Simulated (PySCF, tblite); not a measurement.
# C₆H₁₄AsB: infrared bands, NMR shifts, electronic excitations and core binding energies in gas and solvents

Aim: compute the infrared bands, NMR shifts, electronic excitations and core binding energies of C₆H₁₄AsB (`CB(C)[C@@H]1CCC[AsH]1`), and see what a dielectric continuum does where one was used.

Computed with tblite 0.8.0 and PySCF 2.14.0, with density-fitted response routines of our own, on a single molecule, in the gas phase or a continuum. Atoms are numbered from 0 throughout.

## Step 1: The starting structure

22 atoms, charge 0, multiplicity 1; geometry from: force field or distance geometry start.

Bonds of the start (Å): C0–B1 1.61, B1–C2 1.59, B1–C3 1.60, C3–C4 1.52, C4–C5 1.52, C5–C6 1.52, C6–As7 1.97, As7–C3 1.98, C0–H8 1.11, C0–H9 1.11, C0–H10 1.11, C2–H11 1.11, C2–H12 1.09, C2–H13 1.12, C3–H14 1.11, C4–H15 1.11, C4–H16 1.12, C5–H17 1.11, C5–H18 1.11, C6–H19 1.11, C6–H20 1.12, As7–H21 1.57.

## Step 2: Optimising the geometry with GFN2-xTB

The job: settings as JSON, then the geometry in Å.

```
{"job": {"kind": "relax", "xc": "GFN2-xTB", "basis": "xTB"}, "charge": 0, "multiplicity": 1}
C      2.549300    -1.401900    -0.081400
B      1.490300    -0.196600     0.009300
C      2.005700     1.306800    -0.105000
C     -0.050500    -0.532100     0.278800
C     -0.970000    -0.080000    -0.837900
C     -2.383400     0.060300    -0.287000
C     -2.297400     0.873500     0.997400
As    -0.670100     0.306100     1.961200
H      3.570900    -1.017000    -0.256800
H      2.525800    -1.977500     0.871300
H      2.252300    -2.068600    -0.921000
H      1.726900     1.868800     0.812100
H      3.092400     1.346300    -0.229900
H      1.525500     1.794900    -0.987100
H     -0.159900    -1.631200     0.406400
H     -0.959800    -0.812100    -1.667000
H     -0.653000     0.914100    -1.240700
H     -3.044100     0.558800    -1.019300
H     -2.791700    -0.944800    -0.057100
H     -2.202200     1.952800     0.766600
H     -3.202600     0.713800     1.633200
H     -1.364700    -1.015300     2.442600
```

On the command line:

```
$ OMP_NUM_THREADS=1 python probes_run.py task.json out
```

The driver reads the jobs from task.json and runs them one after another.

Standard output:

```text
step      E/eV     max force
  0    -641.06938    1.531
  1    -641.18107    0.675
  2    -641.23616    0.332
  3    -641.24457    0.192
  4    -641.24851    0.137
  5    -641.25109    0.116
  6    -641.25441    0.140
  7    -641.25701    0.135
  8    -641.25977    0.158
  9    -641.26244    0.153
 10    -641.26496    0.110
 11    -641.26698    0.088
 12    -641.26870    0.093
 13    -641.27046    0.117
 14    -641.27246    0.111
 15    -641.27452    0.120
 16    -641.27643    0.114
 17    -641.27823    0.102
 18    -641.28003    0.116
 19    -641.28165    0.095
 20    -641.28284    0.098
 21    -641.28364    0.090
 22    -641.28427    0.056
 23    -641.28479    0.061
 24    -641.28519    0.051
 25    -641.28549    0.048
 26    -641.28576    0.041
 27    -641.28601    0.042
 28    -641.28623    0.038
 29    -641.28641    0.037
 30    -641.28661    0.031
 31    -641.28689    0.055
 32    -641.28727    0.068
 33    -641.28770    0.060
 34    -641.28815    0.065
 35    -641.28868    0.067
 36    -641.28940    0.086
 37    -641.29042    0.115
 38    -641.29172    0.123
 39    -641.29318    0.113
 40    -641.29464    0.113
 41    -641.29606    0.101
 42    -641.29752    0.102
 43    -641.29911    0.105
 44    -641.30094    0.109
 45    -641.30311    0.131
 46    -641.30550    0.138
 47    -641.30776    0.105
 48    -641.30956    0.113
 49    -641.31095    0.088
 50    -641.31199    0.099
 51    -641.31275    0.148
 52    -641.31433    0.091
 53    -641.31655    0.076
 54    -641.31844    0.092
 55    -641.32111    0.101
 56    -641.32352    0.108
 57    -641.32599    0.116
 58    -641.32850    0.112
 59    -641.33064    0.111
 60    -641.33141    0.126
 61    -641.33278    0.071
 62    -641.33356    0.055
 63    -641.33477    0.063
 64    -641.33546    0.055
 65    -641.33612    0.054
 66    -641.33656    0.044
 67    -641.33702    0.046
 68    -641.33751    0.050
 69    -641.33805    0.057
 70    -641.33859    0.056
 71    -641.33908    0.053
 72    -641.33948    0.052
 73    -641.33982    0.045
 74    -641.34013    0.039
 75    -641.34041    0.039
 76    -641.34067    0.041
 77    -641.34091    0.040
 78    -641.34117    0.040
 79    -641.34148    0.046
 80    -641.34180    0.051
 81    -641.34209    0.053
 82    -641.34232    0.047
 83    -641.34252    0.038
 84    -641.34272    0.037
 85    -641.34292    0.030
 86    -641.34311    0.045
 87    -641.34332    0.053
 88    -641.34355    0.048
 89    -641.34377    0.029
 90    -641.34393    0.026
 91    -641.34402    0.025
 92    -641.34410    0.020
 93    -641.34420    0.021
 94    -641.34431    0.023
 95    -641.34440    0.021
 96    -641.34446    0.015
 97    -641.34450    0.015
 98    -641.34454    0.013
 99    -641.34457    0.013
100    -641.34460    0.012
101    -641.34463    0.010
102    -641.34467    0.012
103    -641.34471    0.016
104    -641.34477    0.020
105    -641.34484    0.021
106    -641.34493    0.022
107    -641.34502    0.022
108    -641.34510    0.017
109    -641.34518    0.018
110    -641.34525    0.014
111    -641.34530    0.014
112    -641.34534    0.013
113    -641.34538    0.014
114    -641.34543    0.014
115    -641.34548    0.013
116    -641.34552    0.015
117    -641.34557    0.015
118    -641.34563    0.017
119    -641.34569    0.018
120    -641.34576    0.014
121    -641.34581    0.012
122    -641.34585    0.012
123    -641.34589    0.014
124    -641.34594    0.015
125    -641.34601    0.015
126    -641.34610    0.019
127    -641.34621    0.018
128    -641.34633    0.021
129    -641.34644    0.026
130    -641.34657    0.025
131    -641.34674    0.035
132    -641.34700    0.036
133    -641.34729    0.038
134    -641.34751    0.034
135    -641.34767    0.029
136    -641.34785    0.028
137    -641.34802    0.021
138    -641.34810    0.019
139    -641.34818    0.018
140    -641.34825    0.017
141    -641.34835    0.021
142    -641.34847    0.024
143    -641.34856    0.020
144    -641.34857    0.038
145    -641.34864    0.014
146    -641.34867    0.011
147    -641.34871    0.011
148    -641.34873    0.011
149    -641.34876    0.010
150    -641.34878    0.009
```

The steps of the relaxation: (not every step is listed)

```csv
step,energy from step 0 (eV),largest force (eV/Å)
0,0.0000,1.5310
1,-0.1117,0.6755
2,-0.1668,0.3325
3,-0.1752,0.1920
4,-0.1791,0.1374
5,-0.1817,0.1157
6,-0.1850,0.1404
7,-0.1876,0.1346
8,-0.1904,0.1575
21,-0.2143,0.0902
34,-0.2188,0.0646
47,-0.2384,0.1050
60,-0.2620,0.1259
73,-0.2704,0.0446
86,-0.2737,0.0452
99,-0.2752,0.0132
112,-0.2760,0.0127
125,-0.2766,0.0153
138,-0.2787,0.0193
145,-0.2793,0.0142
146,-0.2793,0.0106
147,-0.2793,0.0108
148,-0.2794,0.0107
149,-0.2794,0.0101
150,-0.2794,0.0086
```

Close pairs (by a distance rule), those that changed most:

```csv
bond,before (Å),after (Å),change (Å)
C3–As7,1.979,2.051,+0.072
As7–H21,1.569,1.520,-0.048
B1–C3,1.600,1.558,-0.042
C2–H13,1.117,1.090,-0.027
C0–B1,1.607,1.580,-0.027
C4–H16,1.118,1.093,-0.026
C6–H20,1.118,1.092,-0.026
C0–H10,1.112,1.091,-0.022
```

The next job starts from the end point, and lists it.

## Step 3: Infrared spectrum with GFN2-xTB

The job: settings as JSON, then the geometry in Å.

```
{"job": {"kind": "ir", "xc": "GFN2-xTB", "basis": "xTB"}, "charge": 0, "multiplicity": 1}
C      2.504011    -1.335174     0.370948
B      1.483197    -0.226186    -0.103904
C      1.983967     1.197381    -0.569006
C     -0.038712    -0.547074    -0.011016
C     -1.041976     0.215630    -0.874111
C     -2.405803     0.152121    -0.196402
C     -2.222487     0.708324     1.208735
As    -0.532419    -0.064980     1.920027
H      3.440570    -0.933990     0.751767
H      2.075342    -1.983201     1.137903
H      2.760282    -1.980932    -0.469967
H      1.445014     1.984686    -0.038103
H      3.047042     1.362121    -0.411261
H      1.785914     1.354545    -1.629143
H     -0.248791    -1.619526    -0.083442
H     -1.079931    -0.211889    -1.879455
H     -0.742269     1.262453    -0.964757
H     -3.157931     0.715837    -0.754985
H     -2.733588    -0.890480    -0.143664
H     -2.110672     1.796499     1.166854
H     -3.070688     0.488522     1.860145
H     -1.150485    -1.425304     2.201688
```

Standard output:

```text
mode    cm-1     km/mol
  1      29.7      0.49
  2      58.1      0.45
  3      67.5      0.05
  4      89.9      1.38
  5      98.0      0.66
  6     184.7      0.15
  7     256.0      1.20
  8     277.8      0.82
  9     339.0      7.07
 10     363.9      0.97
 11     417.8      7.44
 12     476.4     25.40
 13     531.3     42.36
 14     559.6     26.41
 15     664.8     10.78
 16     697.7     20.31
 17     714.0      6.36
 18     757.1     30.21
 19     817.5     26.69
 20     865.9     31.86
 21     876.3     47.38
 22     884.5     75.52
 23     908.7      2.19
 24     945.5      9.79
 25     978.6     18.03
 26    1025.5      5.31
 27    1036.2     20.21
 28    1070.7     15.69
 29    1095.5     15.73
 30    1135.7     20.29
 31    1166.4     98.34
 32    1200.4    159.56
 33    1218.2     13.93
 34    1250.7      5.75
 35    1280.4     29.52
 36    1322.1      5.58
 37    1337.8     20.33
 38    1380.1     47.42
 39    1387.8      8.90
 40    1456.7      0.10
 41    1484.5      0.23
 42    1485.6      2.91
 43    1491.0      0.74
 44    1493.5      1.03
 45    1496.7      0.63
 46    1500.8      0.73
 47    1810.1    812.70
 48    2904.2     36.02
 49    2921.8     35.16
 50    2941.1     61.87
 51    2950.6     20.05
 52    2955.1    101.48
 53    2961.7     88.93
 54    2969.6     49.88
 55    2975.0     32.90
 56    2978.2     72.93
 57    2996.9     26.41
 58    3005.6     27.26
 59    3029.2     14.54
 60    3036.7     65.06
```

Hardware: 1 thread of AMD EPYC 9R45, shared host.

The strongest bands and the atoms that carry them (share of the mass-weighted mode):

```csv
cm⁻¹,km/mol,atoms
884,75.5,"H11 19 %, B1 14 %"
1166,98.3,"B1 34 %, C3 11 %"
1200,159.6,"B1 53 %, H14 18 %"
1810,812.7,H21 98 %
2955,101.5,"H20 36 %, H15 31 %, H16 13 %"
2962,88.9,"H20 35 %, H18 24 %, H17 21 %"
2978,72.9,H9 78 %
3037,65.1,H12 83 %
```

## Step 4: Relaxing the molecule at PBE0-D3(BJ)/def2-SVP

The job: settings as JSON, then the geometry in Å.

```
{"job": {"xc": "PBE0", "basis": "def2-SVP", "d3": "d3bj", "grid": 1, "shake": 0.01, "kind": "geom"}, "charge": 0, "multiplicity": 1}
C      2.524420    -1.360730     0.375130
B      1.477520    -0.230710    -0.106060
C      1.963770     1.195060    -0.577660
C     -0.005480    -0.544820    -0.014540
C     -1.044790     0.208950    -0.884660
C     -2.409710     0.156940    -0.198790
C     -2.212910     0.706330     1.208980
As    -0.516960    -0.059530     1.914970
H      3.438740    -0.928580     0.771120
H      2.072650    -1.985640     1.147930
H      2.751420    -1.983850    -0.461140
H      1.450820     1.985600    -0.031400
H      3.018760     1.372330    -0.420860
H      1.769230     1.357310    -1.622140
H     -0.253240    -1.630290    -0.083180
H     -1.080460    -0.197830    -1.871980
H     -0.740330     1.273570    -0.966810
H     -3.167190     0.721680    -0.749160
H     -2.735740    -0.898310    -0.141370
H     -2.135610     1.803400     1.171770
H     -3.087080     0.489140     1.850500
H     -1.142910    -1.445650     2.192540
```

Standard output:

```text
step   0  E = -2496.76377197  max force = 0.039609
step   1  E = -2496.77026533  max force = 0.007260
step   2  E = -2496.77084630  max force = 0.001876
step   3  E = -2496.77105055  max force = 0.001832
step   4  E = -2496.77116599  max force = 0.002799
step   5  E = -2496.77131013  max force = 0.001985
step   6  E = -2496.77146563  max force = 0.002483
step   7  E = -2496.77157679  max force = 0.002313
step   8  E = -2496.77170741  max force = 0.001495
step   9  E = -2496.77177175  max force = 0.000824
step  10  E = -2496.77179745  max force = 0.000254
step  11  E = -2496.77181063  max force = 0.000305
optimisation converged
```

Run time: 2.3 min. Hardware: 1 thread of AMD EPYC 9R45, shared host; peak memory 0.92 GiB.

Step by step:

```csv
step,energy from step 0 (eV),largest force component (eV/Å)
0,0.0000,2.0368
1,-0.1767,0.3733
2,-0.1925,0.0965
3,-0.1981,0.0942
4,-0.2012,0.1439
5,-0.2051,0.1021
6,-0.2094,0.1277
7,-0.2124,0.1189
8,-0.2159,0.0769
9,-0.2177,0.0424
10,-0.2184,0.0131
11,-0.2187,0.0157
```

Distances of close pairs at the start and the end, largest changes first:

```csv
bond,before (Å),after (Å),change (Å)
B1–C3,1.519,1.560,+0.041
C0–H10,1.067,1.107,+0.040
C0–B1,1.614,1.576,-0.037
C4–H15,1.068,1.103,+0.034
C2–H13,1.075,1.106,+0.032
C3–C4,1.551,1.529,-0.022
C2–H12,1.081,1.100,+0.019
As7–H21,1.546,1.528,-0.018
```

The next job starts from the end point, and lists it.

```csv
at the end point,value
point group (found at 0.08 Å tolerance),C1
"rotational constants (GHz, main isotopes)","1.952, 1.120, 0.878"
dipole moment (D),1.35
```

## Step 5: Nuclear shieldings: PBE0/pcSseg-1

The job: settings as JSON, then the geometry in Å.

```
{"job": {"kind": "nmr", "xc": "PBE0", "basis": "pcSseg-1"}, "charge": 0, "multiplicity": 1}
C      2.608983    -1.149081     0.322912
B      1.442272    -0.177790    -0.102067
C      1.774734     1.288804    -0.587704
C     -0.036454    -0.671759    -0.047527
C     -1.138726    -0.027181    -0.887854
C     -2.433065     0.059647    -0.084493
C     -2.098318     0.715904     1.246697
As    -0.409035    -0.099029     1.887626
H      3.358027    -0.654454     0.962095
H      2.283924    -2.083769     0.804542
H      3.147353    -1.429236    -0.602798
H      1.048713     2.038271    -0.231941
H      2.786447     1.630154    -0.324412
H      1.698681     1.303770    -1.691435
H     -0.127903    -1.768081    -0.030468
H     -1.283453    -0.595703    -1.821586
H     -0.838591     0.990885    -1.189284
H     -3.215121     0.616773    -0.628907
H     -2.827817    -0.955923     0.093614
H     -1.903111     1.793231     1.121770
H     -2.881136     0.606342     2.011907
H     -1.034413    -1.437046     2.277690
```

Level: GIAO PBE0/pcSseg-1 NMR shielding, non-relativistic, gas phase.

Standard output:

```text
coarse grid: 78200 points
cycle   1  E = -2496.8473623318  dE = -2.126e-01  |g| = 8.601e-01  |ddm| = 4.200e+00
cycle   2  E = -2496.8063737860  dE =  4.099e-02  |g| = 8.352e-01  |ddm| = 1.198e+00
cycle   3  E = -2496.9337465561  dE = -1.274e-01  |g| = 1.533e-01  |ddm| = 8.530e-01
cycle   4  E = -2496.9395125394  dE = -5.766e-03  |g| = 5.431e-02  |ddm| = 2.129e-01
cycle   5  E = -2496.9402684293  dE = -7.559e-04  |g| = 8.757e-03  |ddm| = 5.560e-02
cycle   6  E = -2496.9402881208  dE = -1.969e-05  |g| = 1.983e-03  |ddm| = 1.126e-02
cycle   7  E = -2496.9402889944  dE = -8.736e-07  |g| = 9.135e-04  |ddm| = 3.094e-03
final grid: 166744 points
cycle   8  E = -2496.9403068604  dE =  1.279e-07  |g| = 1.300e-03  |ddm| = 3.690e-03
cycle   9  E = -2496.9403062849  dE =  5.755e-07  |g| = 1.941e-03  |ddm| = 3.296e-03
cycle  10  E = -2496.9403073216  dE = -1.037e-06  |g| = 8.459e-05  |ddm| = 2.002e-03
cycle  11  E = -2496.9403073233  dE = -1.717e-09  |g| = 1.172e-05  |ddm| = 8.460e-05
cycle  12  E = -2496.9403073233  dE = -3.047e-11  |g| = 5.943e-06  |ddm| = 1.923e-05
converged SCF energy = -2496.9403073233

GIAO shielding tensors (ppm)
atom      isotropic    diamagn.    paramagn.     s11        s22        s33       span
  0 C      168.845     251.512     -82.667    154.813    166.564    185.159     30.346
  1 B       26.166     186.296    -160.131    -25.069    -17.825    121.391    146.460
  2 C      175.574     252.344     -76.771    162.547    180.735    183.438     20.891
  3 C      138.869     251.262    -112.393     87.574    158.217    170.816     83.242
  4 C      149.578     245.813     -96.235    121.774    160.531    166.428     44.654
  5 C      144.049     248.426    -104.377    112.012    153.572    166.562     54.550
  6 C      157.551     250.819     -93.268    132.740    162.391    177.521     44.781
  7 As    1471.610    2876.399   -1404.789   1162.732   1540.212   1711.888    549.157
  8 H       30.227      28.986       1.241     27.110     28.081     35.491      8.382
  9 H       30.643      31.101      -0.457     26.438     30.853     34.639      8.201
 10 H       30.576      28.506       2.070     27.017     28.065     36.645      9.628
 11 H       30.588      31.859      -1.271     25.821     32.353     33.590      7.769
 12 H       30.455      29.566       0.889     26.510     28.543     36.313      9.803
 13 H       30.943      30.136       0.808     25.884     29.801     37.145     11.261
 14 H       28.471      34.000      -5.529     24.012     26.385     35.015     11.002
 15 H       29.260      30.743      -1.483     23.765     27.087     36.927     13.162
 16 H       29.913      32.386      -2.474     24.098     29.525     36.116     12.018
 17 H       28.971      28.886       0.085     23.139     26.208     37.565     14.426
 18 H       29.693      30.920      -1.228     25.418     26.895     36.764     11.346
 19 H       30.218      30.769      -0.551     24.804     27.370     38.479     13.675
 20 H       29.424      29.514      -0.090     23.728     26.477     38.065     14.337
 21 H       27.875      31.534      -3.658     21.049     23.501     39.076     18.027
```

It took 32 s on 1 thread of AMD EPYC 9R45, shared host; peak memory 1.2 GiB.

Shifts follow as δ = σ(reference) − σ, with reference shieldings (ppm) from runs at the same level and on the same kind of geometry: 1H TMS 31.27, 13C TMS 184.4, 11B BF3·OEt2 100.7, 75As AsH3 1910. The references are single molecules in the gas phase. Shifts against hydride references such as AlH4− lie on their own scale. Atoms listed in one row are averaged.

```csv
atoms,environment,σ (ppm),δ (ppm)
C3,sp3 CH bonded to As and B,138.9,45.5
C5,sp3 CH2 in a ring,144.0,40.4
C4,sp3 CH2 in a ring,149.6,34.8
C6,sp3 CH2 bonded to As,157.6,26.9
"C0, C2",methyl carbon bonded to B,172.2,12.2
H21,"hydrogen on an arsenic bonded to 2 C, in a 5-membered ring",27.88,3.39
H14,hydrogen on an sp3 CH bonded to As and B,28.47,2.80
H17,hydrogen on an sp3 CH2 in a ring,28.97,2.30
H15,hydrogen on an sp3 CH2 in a ring,29.26,2.01
H20,hydrogen on an sp3 CH2 bonded to As,29.42,1.84
H18,hydrogen on an sp3 CH2 in a ring,29.69,1.57
H16,hydrogen on an sp3 CH2 in a ring,29.91,1.35
H19,hydrogen on an sp3 CH2 bonded to As,30.22,1.05
"H8, H9, H10, H11, H12, H13",hydrogen on a methyl carbon bonded to B,30.57,0.69
B1,boron bonded to 3 C,26.2,74.6
As7,"arsenic bonded to 2 C, H, in a 5-membered ring",1472,439
```

The run also stored atomic charges by several schemes (e):

```csv
atoms,Mulliken,IAO,Hirshfeld,ESP fit
"C0, C2",-0.51,-0.56,-0.20,-0.87
B1,0.52,0.28,0.16,0.73
C3,-0.57,-0.37,-0.13,-0.35
C4,-0.15,-0.24,-0.07,0.11
C5,-0.20,-0.25,-0.07,-0.12
C6,-0.36,-0.42,-0.12,-0.08
As7,0.03,0.34,0.19,-0.19
```

Mayer bond orders: C0–B1 1.08, B1–C2 1.05, B1–C3 0.90, C3–C4 1.00, C4–C5 1.04, C5–C6 1.01, C6–As7 1.01, As7–C3 0.96.

Ring of atoms C3, C4, C5, C6, As7: NICS(0) -6.8, NICS(1) -4.5, NICS(1)zz -3.8 ppm (means of both faces).

The fields below are evaluated on a grid from the run's orbitals.

Frontier orbitals at PBE0/pcSseg-1, with the share of their density that lies nearest to each atom:

```csv
orbital,energy (eV),lies on
HOMO,-6.97,As7 60 %; C3 9 %; H21 9 %
LUMO,-0.11,"B1 48 %; As7 10 %; H10, H13, H21 about 7 % each"
```

ELF in a plane through or near 7 of the atoms.

Values, 10 rows by 14 columns:
```
0.00 0.00 0.00 0.00 0.00 0.00 0.00 0.00 0.00 0.00 0.00 0.00 0.00 0.00
0.00 0.00 0.00 0.00 0.00 0.00 0.00 0.00 0.01 0.00 0.00 0.00 0.00 0.00
0.00 0.00 0.01 0.39 0.99 0.58 0.00 0.06 0.71 0.18 0.00 0.00 0.00 0.00
0.00 0.00 0.07 0.49 1.00 0.56 0.07 0.14 0.13 0.01 0.10 0.01 0.00 0.00
0.00 0.01 0.35 0.83 0.23 0.66 0.67 0.57 0.09 0.40 0.71 0.08 0.00 0.00
0.00 0.00 0.10 0.25 0.42 0.05 0.86 0.72 0.49 0.35 0.57 0.46 0.01 0.00
0.00 0.00 0.00 0.03 0.37 0.75 0.13 0.88 0.96 0.08 0.91 0.95 0.02 0.00
0.00 0.00 0.00 0.04 0.85 0.99 0.28 0.35 0.92 0.01 0.01 0.01 0.00 0.00
0.00 0.00 0.00 0.00 0.10 0.32 0.02 0.00 0.00 0.00 0.00 0.00 0.00 0.00
0.00 0.00 0.00 0.00 0.00 0.00 0.00 0.00 0.00 0.00 0.00 0.00 0.00 0.00
```
The map spans 11.9 Å across and 10.1 Å up, centred on the molecule. Atoms in the plane (x, y in Å): C0 (-2.7, 1.0), B1 (-1.5, 0.0), C3 (-0.1, 0.4), C5 (2.4, -0.1), H9 (-2.4, 2.0), H13 (-1.7, -2.2), H16 (0.8, -1.6).

On the surface of density 0.002 e/bohr³ the electrostatic potential runs from -0.84 V near As7 to 0.69 V near H20.

(Part 1 of 3 ends here.)
